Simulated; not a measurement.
**InHg: a listed cell, distorted in several ways**

Program: an electronic-structure code. Level of theory: DFT PBE, scalar-relativistic, plane waves, PAW. These are calculated values, not measurements.

## Step 1: The structure to begin with

Symmetry: R-3m, No. 166, trigonal system. The conventional cell has a = 3.572 Å, b = 3.572 Å, c = 13.168 Å, α = 90.00°, β = 90.00°, γ = 120.00°. Around In (site symmetry -3m) lie 6 Hg at 3.01 Å. Hg (site symmetry -3m) has 6 In at 3.01 Å as nearest neighbours.

Coordinates:

```xyz
2
Lattice="1.7860 1.0311 4.3893 -1.7860 1.0311 4.3893 0.0000 -2.0623 4.3893" Properties=species:S:1:pos:R:3 pbc="T T T"
In    0.0000    0.0000    6.5840
Hg    0.0000    0.0000    0.0000
```

The structure comes from the Crystallography Open Database.

## Step 2: Strain and moves within the space group

What differs from the listed cell: strain xx, yy, zz, yz, xz, xy = -5.2, -5.2, +3.8, +0.0, +0.0, +0.0 %.

The input, input.yaml:

```yaml
crystal:
  lattice:
    - [1.6938081702, 0.977920603, 4.5577924854]
    - [-1.6938081702, 0.977920603, 4.5577924854]
    - [0.0, -1.9558412061, 4.5577924854]
  atoms:
    - { symbol: In, position: [0.5, 0.5, 0.5] }
    - { symbol: Hg, position: [0.0, 0.0, 0.0] }
basis:
  ecutwfc: 420
kpoints:
  mp_grid: { grid: [15, 15, 15] }
hamiltonian:
  xc: pbe
scf:
  occupations: { method: gaussian, width: 0.1 }
output:
  forces: true
  stress: true
  eigenvalues: true
```

The run is started by

```
dft run input.yaml --threads 1 --pin off --max-ram 1331MiB --backend cpu --events-out ev --progress --plain --runs-dir out
```

What time and memory should one allow on 1 thread of an x86-64 CPU, shared host?

About 26 s, with a peak of 0.54 GiB.
